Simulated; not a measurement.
# Li, Li15 defect cell: relaxing cell and atoms, single point, relaxing the atoms and nudged elastic band, part 2 of 2

Aim: for Li, Li15 defect cell, 5 runs in a chain (relaxing cell and atoms, single point, relaxing the atoms and nudged elastic band).

DFT PBE, scalar-relativistic, plane waves, PAW. Earlier steps stand in the parts before.

### Step 7. More of the same log: vneb

The log, continued, cut to the lines that bear on the results:

```text
SCF iter   7: F=—  HF=-3069.570151 eV  |F-HF|=—  |Δ(HF+E_count)|=   3.00e-7  S|Δr|=    0.00e0  Δρ=2.64e-6  dr2=1.10e-7  ethr=2.56e-9  ⟨swp⟩=2.0  Hψ=8804  notcnv=0  defer=271
[...]
NEB image 3
[...]
NEB image 4
[...]
NEB image 5
[...]
SCF iter   7: F=-3069.673764 eV  HF=-3069.673764 eV  |F-HF|=2.43e-8  |Δ(HF+E_count)|=   1.69e-7  S|Δr|=    0.00e0  Δρ=1.63e-6  dr2=4.07e-8  ethr=2.22e-10  ⟨swp⟩=8.8  Hψ=43740  notcnv=0
[...]
NEB iter   1: max|band force component| = 1.623e-1 eV/Å  barrier→ = 0.2115 eV  barrier← = 0.2115 eV  CI = image 3  Δτ_max = 0.1289 Å  (49 SCF iters)
[...]
NEB iter   5: max|band force component| = 2.031e-2 eV/Å  barrier→ = 0.1251 eV  barrier← = 0.1251 eV  CI = image 3  Δτ_max = 0.0568 Å  (5 SCF iters)
[...]
NEB iter   6: max|band force component| = 5.607e-3 eV/Å  barrier→ = 0.1251 eV  barrier← = 0.1251 eV  CI = image 3  Δτ_max = 0.0000 Å  (162 SCF iters)
[...]
    - { symbol: Li, position: [0.4848152392465808, 0.009378825477710113, 0.4848149117065032] }
    - { symbol: Li, position: [0.4848149260237785, 0.48481452109098055, 0.009378604554164395] }
    - { symbol: Li, position: [0.5009453195865292, 0.5009442189051352, 0.5009445717720223] }
    - { symbol: Li, position: [0.12499989591136833, 0.12499990356559983, 0.12499990245246277] }
    - { symbol: Li, position: [0.2524216035260496, 0.2524212201680979, 0.7409593488955372] }
    - { symbol: Li, position: [0.2524216244212281, 0.74095941927255, 0.2524213765091641] }
    - { symbol: Li, position: [0.240622213311784, 0.7651851954882933, 0.765185197761642] }
    - { symbol: Li, position: [0.7409594562942986, 0.2524209242679765, 0.2524210448087105] }
    - { symbol: Li, position: [0.7651847089400098, 0.24062158208675774, 0.7651850588083443] }
    - { symbol: Li, position: [0.7651850056847482, 0.7651853429221417, 0.2406216206661592] }
    - { symbol: Li, position: [0.7490543421968822, 0.7490552905705803, 0.749055121203181] }
```

Wall time 14 min (4 threads of AMD EPYC 9R45 (Zen 5), shared host); peak memory 11 GiB.

### Step 8. The band, image by image

Images 0 and 6 are the ends. Energies count from image 0; the path length is the program's own measure over all atoms.

```tsv
image	path (Å)	energy (eV)	Li8 x y z (Å)	band force (eV/Å)
0	0.000	0.0000	1.65 1.65 1.65	-
1	0.489	0.0256	1.42 1.42 1.42	0.006
2	0.979	0.0917	1.14 1.14 1.14	0.006
3*	1.468	0.1251	0.86 0.86 0.86	0.000
4	1.957	0.0917	0.58 0.58 0.58	0.006
5	2.446	0.0256	0.30 0.30 0.30	0.006
6	2.936	0.0000	0.07 0.07 0.07	-
```

The star marks the climbing image.

image, energy (eV) and a bar:
```
        0      0.000 
        1      0.026 ######
        2      0.092 ######################
        3      0.125 ##############################
        4      0.092 ######################
        5      0.026 ######
        6      0.000
```

The top of the band by iteration:

```tsv
iteration	highest image above image 0 (eV)	largest band force (eV/Å)
1	0.2115	0.162
2	0.1344	0.054
3	0.1256	0.017
4	0.1256	0.017
5	0.1251	0.020
6	0.1251	0.006
```

Positions of all images (Å):

```xyz
15
Lattice="6.867 0.000 0.000 0.000 6.867 0.000 0.000 0.000 6.867" Properties=species:S:1:pos:R:3 pbc="T T T" image=0 dE=0.0000
Li    0.000    0.000    3.434
Li    0.000    3.434    0.000
Li    0.000    3.434    3.434
Li    3.434    0.000    0.000
Li    3.434    0.000    3.434
Li    3.434    3.434    0.000
Li    3.434    3.434    3.434
Li    1.651    1.651    1.651
Li    1.651    1.651    5.216
Li    1.651    5.216    1.651
Li    1.651    5.216    5.216
Li    5.216    1.651    1.651
Li    5.216    1.651    5.216
Li    5.216    5.216    1.651
Li    5.216    5.216    5.216
15
Lattice="6.867 0.000 0.000 0.000 6.867 0.000 0.000 0.000 6.867" Properties=species:S:1:pos:R:3 pbc="T T T" image=1 dE=0.0256
Li   -0.023   -0.023    3.506
Li   -0.023    3.506   -0.023
Li    0.055    3.389    3.389
Li    3.506   -0.023   -0.023
Li    3.389    0.055    3.389
Li    3.389    3.389    0.055
Li    3.379    3.379    3.379
Li    1.415    1.415    1.415
Li    1.683    1.683    5.192
Li    1.683    5.192    1.683
Li    1.667    5.241    5.241
Li    5.192    1.683    1.683
Li    5.241    1.667    5.241
Li    5.241    5.241    1.667
Li    5.121    5.121    5.121
15
Lattice="6.867 0.000 0.000 0.000 6.867 0.000 0.000 0.000 6.867" Properties=species:S:1:pos:R:3 pbc="T T T" image=2 dE=0.0917
Li   -0.026   -0.026    3.514
Li   -0.026    3.514   -0.026
Li    0.067    3.351    3.351
Li    3.514   -0.026   -0.026
Li    3.351    0.067    3.351
Li    3.351    3.351    0.067
Li    3.409    3.409    3.409
Li    1.140    1.140    1.140
Li    1.712    1.712    5.132
Li    1.712    5.132    1.712
Li    1.660    5.256    5.256
Li    5.132    1.712    1.712
Li    5.256    1.660    5.256
Li    5.256    5.256    1.660
Li    5.122    5.122    5.122
15
Lattice="6.867 0.000 0.000 0.000 6.867 0.000 0.000 0.000 6.867" Properties=species:S:1:pos:R:3 pbc="T T T" image=3 dE=0.1251
Li   -0.017   -0.017    3.496
Li   -0.017    3.496   -0.017
Li    0.064    3.329    3.329
Li    3.496   -0.017   -0.017
Li    3.329    0.064    3.329
Li    3.329    3.329    0.064
Li    3.440    3.440    3.440
Li    0.858    0.858    0.858
Li    1.733    1.733    5.088
Li    1.733    5.088    1.733
Li    1.652    5.255    5.255
Li    5.088    1.733    1.733
Li    5.255    1.652    5.255
Li    5.255    5.255    1.652
Li    5.144    5.144    5.144
15
Lattice="6.867 0.000 0.000 0.000 6.867 0.000 0.000 0.000 6.867" Properties=species:S:1:pos:R:3 pbc="T T T" image=4 dE=0.0917
Li    0.005    0.005    3.452
Li    0.005    3.452    0.005
Li    0.057    3.328    3.328
Li    3.452    0.005    0.005
Li    3.328    0.057    3.328
Li    3.328    3.328    0.057
Li    3.462    3.462    3.462
Li    0.577    0.577    0.577
Li    1.743    1.743    5.070
Li    1.743    5.070    1.743
Li    1.650    5.233    5.233
Li    5.070    1.743    1.743
Li    5.233    1.650    5.233
Li    5.233    5.233    1.650
Li    5.175    5.175    5.175
15
Lattice="6.867 0.000 0.000 0.000 6.867 0.000 0.000 0.000 6.867" Properties=species:S:1:pos:R:3 pbc="T T T" image=5 dE=0.0256
Li    0.034    0.034    3.392
Li    0.034    3.392    0.034
Li    0.049    3.343    3.343
Li    3.392    0.034    0.034
Li    3.343    0.049    3.343
Li    3.343    3.343    0.049
Li    3.463    3.463    3.463
Li    0.302    0.302    0.302
Li    1.739    1.739    5.078
Li    1.739    5.078    1.739
Li    1.662    5.195    5.195
Li    5.078    1.739    1.739
Li    5.195    1.662    5.195
Li    5.195    5.195    1.662
Li    5.205    5.205    5.205
15
Lattice="6.867 0.000 0.000 0.000 6.867 0.000 0.000 0.000 6.867" Properties=species:S:1:pos:R:3 pbc="T T T" image=6 dE=0.0000
Li    0.066    0.066    3.368
Li    0.066    3.368    0.066
Li    0.066    3.368    3.368
Li    3.368    0.066    0.066
Li    3.368    0.066    3.368
Li    3.368    3.368    0.066
Li    3.368    3.368    3.368
Li    0.066    0.066    0.066
Li    1.717    1.717    5.150
Li    1.717    5.150    1.717
Li    1.717    5.150    5.150
Li    5.150    1.717    1.717
Li    5.150    1.717    5.150
Li    5.150    5.150    1.717
Li    5.150    5.150    5.150
```

### Step 9. The runs side by side

What follows sums up all 2 parts.

```
step            system  set    k mesh  energy above the lowest (eV)  gap on the mesh (eV)   time
   2                Li    A  20×20×20                           n/a                  0.00  2.2 s
   3                Li    B     8×8×8                           n/a                  0.00  2.9 s
   4  Li15 defect cell    C     8×8×8                         0.000                  0.00  6.4 s
   5  Li15 defect cell    C     8×8×8                         0.000                  0.00  7.7 s
```

Energies compare only among runs of one formula, size, charge, level and basis; each such set counts from its lowest member. The letters name the sets, whose settings differ as the inputs show.

```
                    quantity                                                                      value
        relaxed cell, step 2  a = 3.434 Å, b = 3.434 Å, c = 3.434 Å, α = 90.00°, β = 90.00°, γ = 90.00°
            barrier forwards                                                                   0.125 eV
           barrier backwards                                                                   0.125 eV
second end relative to first                                                                   0.000 eV
               highest image                                                      3 of 0 to 6, climbing
             band iterations                                                                          6
lowest curvatures at the top                                                       -0.30 and 0.10 eV/Å²
```

In words: The barrier from the first end is 0.13 eV, 5 times kT at 300 K; with a typical attempt rate of 10^13 per second that is roughly 10^11 events a second. The two ends lie within 1 meV of each other. One curvature at the top is negative and the next is not: a first-order saddle point.
